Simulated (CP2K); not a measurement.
**SnH4 (SMILES [SnH4]): revPBE-D3(BJ)/TZV2P-MOLOPT-PBE-GTH (core potential)**

What is the vertical ionisation energy of SnH4 at revPBE-D3(BJ)/TZV2P-MOLOPT-PBE-GTH (core potential)? 

Program for the calculation: CP2K 2026.2.

1 further run of the same task is left out (set aside as unsound or not needed).

## (1) The structure to begin with

SnH4 has 5 atoms, charge 0, and is taken as a singlet. As SMILES, `[SnH4]`. The shape is that of a PBE0-D4/def2-TZVP optimisation.

Bond lengths: Sn1–H2 1.704 Å, Sn1–H3 1.704 Å, Sn1–H4 1.704 Å, Sn1–H5 1.704 Å. Angles: H2–Sn1–H3 109.5°, H2–Sn1–H4 109.5°, H2–Sn1–H5 109.5°, H3–Sn1–H4 109.5°, H3–Sn1–H5 109.5°, H4–Sn1–H5 109.5°.

## (2) The energy at revPBE-D3(BJ)/TZV2P-MOLOPT-PBE-GTH (core potential)

File run.inp:

```
&GLOBAL
 PROJECT_NAME run
 RUN_TYPE ENERGY
 PRINT_LEVEL MEDIUM
&END GLOBAL

&FORCE_EVAL
 METHOD Quickstep
 &DFT
  BASIS_SET_FILE_NAME BASIS_MOLOPT_UZH
  POTENTIAL_FILE_NAME POTENTIAL_UZH
  &QS
   METHOD GPW
   EPS_DEFAULT 1.0E-10
  &END QS
  ! plane-wave cutoff in Ry
  &MGRID
   CUTOFF 400
   REL_CUTOFF 50
   NGRIDS 4
  &END MGRID
  ! isolated system
  &POISSON
   PERIODIC NONE
   POISSON_SOLVER MULTIPOLE
  &END POISSON
  &SCF
   SCF_GUESS ATOMIC
   EPS_SCF 1.0E-06
   MAX_SCF 150
   ADDED_MOS 5
   &DIAGONALIZATION
    ALGORITHM STANDARD
   &END DIAGONALIZATION
   &MIXING
    METHOD DIRECT_P_MIXING
    ALPHA 0.4
   &END MIXING
  &END SCF
  &XC
   &XC_FUNCTIONAL
    &PBE
     PARAMETRIZATION REVPBE
    &END PBE
   &END XC_FUNCTIONAL
   &VDW_POTENTIAL
    POTENTIAL_TYPE PAIR_POTENTIAL
    &PAIR_POTENTIAL
     TYPE DFTD3(BJ)
     PARAMETER_FILE_NAME dftd3.dat
     REFERENCE_FUNCTIONAL revPBE
     R_CUTOFF 15
    &END PAIR_POTENTIAL
   &END VDW_POTENTIAL
  &END XC
  &PRINT
   &MOMENTS
    PERIODIC F
    REFERENCE COM
    MAX_MOMENT 1
   &END MOMENTS
   &MO ON
    ENERGIES T
    OCCUPATION_NUMBERS T
    NDIGITS 6
    &EACH
     QS_SCF 0
    &END EACH
    ADD_LAST NUMERIC
   &END MO
   &HIRSHFELD OFF
   &END HIRSHFELD
  &END PRINT
 &END DFT
 ! atoms, cell and kinds
 &SUBSYS
  ! vacuum box
  &CELL
   ABC 9.4 9.4 9.6
   PERIODIC NONE
  &END CELL
  &COORD
   SCALED T
   Sn   0.53761702   0.47606330   0.50883490
   H    0.62526489   0.38526649   0.63622031
   H    0.37127234   0.51897926   0.56540781
   H    0.52518723   0.37238032   0.36377969
   H    0.62872766   0.62761968   0.46990990
  &END COORD
  &KIND Sn
   BASIS_SET TZV2P-MOLOPT-PBE-GTH-q14
   POTENTIAL GTH-PBE-q14
  &END KIND
  &KIND H
   BASIS_SET TZV2P-MOLOPT-PBE-GTH-q1
   POTENTIAL GTH-PBE-q1
  &END KIND
 &END SUBSYS
&END FORCE_EVAL
```

On the command line:

```
$ OMP_NUM_THREADS=1 cp2k.psmp run.inp > run.out
```

Output:

```text
CP2K| version string:                                       CP2K version 2026.2
 CP2K| Input file name                                                   run.inp

 GLOBAL| Basis set file name                                    BASIS_MOLOPT_UZH
 GLOBAL| Potential file name                                       POTENTIAL_UZH
 GLOBAL| Coordinate file name                                      __STD_INPUT__
 GLOBAL| Method name                                                        CP2K
 GLOBAL| Project name                                                        run
 GLOBAL| Run type                                                         ENERGY
 GLOBAL| FFT library                                                       FFTW3
 GLOBAL| Diagonalization library                                       ScaLAPACK
 GLOBAL| Global print level                                               MEDIUM
 GLOBAL| Total number of message passing processes                             1
 GLOBAL| Number of threads for this process                                    1
 GLOBAL| CPU model name                                                  UNKNOWN

 CELL| Volume [angstrom^3]:                                           848.256000
 CELL| Vector a [angstrom]:       9.400     0.000     0.000   |a| =     9.400000
 CELL| Vector b [angstrom]:       0.000     9.400     0.000   |b| =     9.400000
 CELL| Vector c [angstrom]:       0.000     0.000     9.600   |c| =     9.600000
 CELL| Angle (b,c), alpha [degree]:                                    90.000000
 CELL| Angle (a,c), beta  [degree]:                                    90.000000
 CELL| Angle (a,b), gamma [degree]:                                    90.000000
 CELL| Numerically orthorhombic:                                             YES
 CELL| Periodicity                                                          NONE

 GENERATE|  Preliminary Number of Bonds generated:                             0
 GENERATE|  Achieved consistency in connectivity generation.

 PW_GRID| Information for grid number                                          1
 PW_GRID| Cutoff [a.u.]                                                     34.5
 PW_GRID| spherical cutoff:                                                   NO
 PW_GRID|   Bounds   1              0      49                Points:          50
 PW_GRID|   Bounds   2              0      49                Points:          50
 PW_GRID|   Bounds   3              0      49                Points:          50
 PW_GRID| Volume element (a.u.^3)  0.4579E-01     Volume (a.u.^3)      5724.3153
 PW_GRID| Grid span                                                    HALFSPACE

 DFT| Spin restricted Kohn-Sham (RKS) calculation                            RKS
 DFT| Multiplicity                                                             1
 DFT| Number of spin states                                                    1
 DFT| Charge                                                                   0
 DFT| Self-interaction correction (SIC)                                       NO
 DFT| Cutoffs: density                                              1.000000E-10
 DFT|          gradient                                             1.000000E-10
 DFT|          tau                                                  1.000000E-10
 DFT|          cutoff_smoothing_range                               0.000000E+00
 DFT| XC density smoothing                                                  NONE
 DFT| XC derivatives                                                          PW

 FUNCTIONAL| PBE:

 vdW POTENTIAL|                                                   Pair Potential
 vdW POTENTIAL|          DFT-D3 (Version 3.1)
 vdW POTENTIAL|          Potential Form: S. Grimme et al, JCP 132: 154104 (2010)
 vdW POTENTIAL|          BJ Damping: S. Grimme et al, JCC 32: 1456 (2011)
 vdW POTENTIAL|          Cutoff Radius [Bohr]:                             28.35
 vdW POTENTIAL|          s6 Scaling Factor:                               1.0000
 vdW POTENTIAL|          a1 Damping Factor:                               0.5238
 vdW POTENTIAL|          s8 Scaling Factor:                               2.3550
 vdW POTENTIAL|          a2 Damping Factor:                               3.5016
 vdW POTENTIAL|          Cutoff for CN calculation:                   0.1000E-05

 QS| Method:                                                                 GPW
 QS| Density plane wave grid type                        NON-SPHERICAL FULLSPACE
 QS| Number of grid levels:                                                    4
 QS| Density cutoff [a.u.]:                                                200.0
 QS| Multi grid cutoff [a.u.]: 1) grid level                               200.0
 QS|                           2) grid level                                66.7
 QS|                           3) grid level                                22.2
 QS|                           4) grid level                                 7.4
 QS| Grid level progression factor:                                          3.0
 QS| Relative density cutoff [a.u.]:                                        25.0
 QS| Interaction thresholds: eps_pgf_orb:                                1.0E-05
 QS|                         eps_filter_matrix:                          0.0E+00
 QS|                         eps_core_charge:                            1.0E-12
 QS|                         eps_rho_gspace:                             1.0E-10
 QS|                         eps_rho_rspace:                             1.0E-10
 QS|                         eps_gvg_rspace:                             1.0E-05
 QS|                         eps_ppl:                                    1.0E-02
[... 118 lines left out ...]
 SCF WAVEFUNCTION OPTIMIZATION

  Step     Update method      Time    Convergence         Total energy    Change
  ------------------------------------------------------------------------------
  Decoupling Energy:                                               0.0000025825
     1 P_Mix/Diag. 0.40E+00    0.9     1.22066232       -69.5936150720 -6.96E+01
  Decoupling Energy:                                               0.0000023604
     2 P_Mix/Diag. 0.40E+00    0.9     0.64822861       -69.7168225005 -1.23E-01
  Decoupling Energy:                                               0.0000021396
     3 P_Mix/Diag. 0.40E+00    0.9     0.36759304       -69.7866388725 -6.98E-02
  Decoupling Energy:                                               0.0000020139
     4 P_Mix/Diag. 0.40E+00    0.9     0.21404687       -69.8277075973 -4.11E-02
  Decoupling Energy:                                               0.0000019489
     5 P_Mix/Diag. 0.40E+00    0.9     0.12615087       -69.8521824971 -2.45E-02
  Decoupling Energy:                                               0.0000019160
     6 P_Mix/Diag. 0.40E+00    0.9     0.07490186       -69.8668357852 -1.47E-02
  Decoupling Energy:                                               0.0000018996
     7 DIIS/Diag.  0.83E-03    0.9     0.04480701       -69.8756225006 -8.79E-03
  Decoupling Energy:                                               0.0000018833
     8 DIIS/Diag.  0.31E-04    0.9     0.00012167       -69.8888018900 -1.32E-02
  Decoupling Energy:                                               0.0000018835
     9 DIIS/Diag.  0.12E-04    0.9     0.00002703       -69.8888018934 -3.42E-09
  Decoupling Energy:                                               0.0000018834
    10 DIIS/Diag.  0.13E-04    0.9     0.00002415       -69.8888018933  9.73E-11
  Decoupling Energy:                                               0.0000018835
    11 DIIS/Diag.  0.43E-05    0.9     0.00000755       -69.8888018935 -2.20E-10
  Decoupling Energy:                                               0.0000018835
    12 DIIS/Diag.  0.12E-06    0.9     0.00000028       -69.8888018935 -2.17E-11

  *** SCF run converged in    12 steps ***

  Electronic density on regular grids:        -17.9999999999        0.0000000001
  Core density on regular grids:               17.9999999985       -0.0000000015
  Total charge density on r-space grids:       -0.0000000014
  Total charge density g-space grids:          -0.0000000014

  Overlap energy of the core charge distribution:               0.00000009926848
  Self energy of the core charge distribution:               -112.98116646181231
  Core Hamiltonian energy:                                     33.68455949890466
  Hartree energy:                                              19.02823475793489
  Exchange-correlation energy:                                 -9.61560011651858
  Dispersion energy:                                           -0.00482967131469

  Total energy:                                               -69.88880189353756

 MO| EIGENVALUES AND OCCUPATION NUMBERS
 MO|
 MO|  Index      Eigenvalue [a.u.]        Eigenvalue [eV]             Occupation
 MO|      1              -0.950327             -25.859703               2.000000
 MO|      2              -0.950323             -25.859609               2.000000
 MO|      3              -0.950320             -25.859514               2.000000
[... 10 lines of this table left out ...]
 MO|     14               0.065491               1.782104               0.000000
 MO| Sum:                                                              18.000000
 MO| E(Fermi):           -0.291015 a.u.         -7.918917 eV
 MO| Band gap:            0.282554 a.u.          7.688698 eV

 !-----------------------------------------------------------------------------!
                     Mulliken Population Analysis

 #  Atom  Element  Kind  Atomic population                           Net charge
       1     Sn       1         13.597833                              0.402167
       2     H        2          1.100867                             -0.100867
       3     H        2          1.100216                             -0.100216
       4     H        2          1.100547                             -0.100547
       5     H        2          1.100536                             -0.100536
 # Total charge                             18.000000                 -0.000000

 !-----------------------------------------------------------------------------!

 ELECTRIC/MAGNETIC MOMENTS
  Reference Point [Bohr]              9.54991763      8.45651395      9.23095937
  Charges
    Electronic=    -18.00000000    Core=    18.00000000    Total=    -0.00000000
  Dipoles are based on the traditional operator.
  Dipole moment [Debye]
    X= -0.4636810E-02 Y=  0.2745323E-02 Z= -0.1090715E-02  Total=      0.0054979

 ENERGY| Total FORCE_EVAL ( QS ) energy [hartree]            -69.888801893537561

 MEMORY| Estimated peak process memory [MiB]                                 760

 -------------------------------------------------------------------------------
 ----                             MULTIGRID INFO                            ----
 -------------------------------------------------------------------------------
 count for grid        1:          14096          cutoff [a.u.]          200.00
 count for grid        2:          12463          cutoff [a.u.]           66.67
 count for grid        3:           6251          cutoff [a.u.]           22.22
 count for grid        4:           4820          cutoff [a.u.]            7.41
 total gridlevel count  :          37630

 -------------------------------------------------------------------------------
 -                                                                             -
 -                                T I M I N G                                  -
 -                                                                             -
 -------------------------------------------------------------------------------
 SUBROUTINE                       CALLS  ASD         SELF TIME        TOTAL TIME
                                MAXIMUM       AVERAGE  MAXIMUM  AVERAGE  MAXIMUM
 CP2K                                 1  1.0    0.094    0.094   11.663   11.663
 qs_energies                          1  2.0    0.000    0.000   11.226   11.226
 scf_env_do_scf                       1  3.0    0.000    0.000   10.971   10.971
 scf_env_do_scf_inner_loop           12  4.0    0.001    0.001   10.971   10.971
 qs_ks_update_qs_env                 12  5.0    0.000    0.000    9.608    9.608
 rebuild_ks_matrix                   12  6.0    0.000    0.000    9.607    9.607
 qs_ks_build_kohn_sham_matrix        12  7.0    0.001    0.001    9.607    9.607
 qs_vxc_create                       12  8.0    0.000    0.000    7.752    7.752
 xc_vxc_pw_create                    12  9.0    0.092    0.092    7.752    7.752
 xc_rho_set_and_dset_create          12 10.0    0.065    0.065    5.370    5.370
 fft_wrap_pw1pw2                    210 10.3    0.003    0.003    5.330    5.330
 fft_wrap_pw1pw2_200                135 11.7    0.050    0.050    5.108    5.108
 xc_functional_eval                  12 11.0    0.000    0.000    4.054    4.054
 pbe_lda_eval                        12 12.0    4.054    4.054    4.054    4.054
 fft3d_s                            211 12.2    3.135    3.135    3.143    3.143
 -------------------------------------------------------------------------------

 -------------------------------------------------------------------------------
```

Wall time 12 s (1 thread of Arm Neoverse V2, shared host); peak memory 0.74 GiB.

(Part 1 of 2 ends here.)
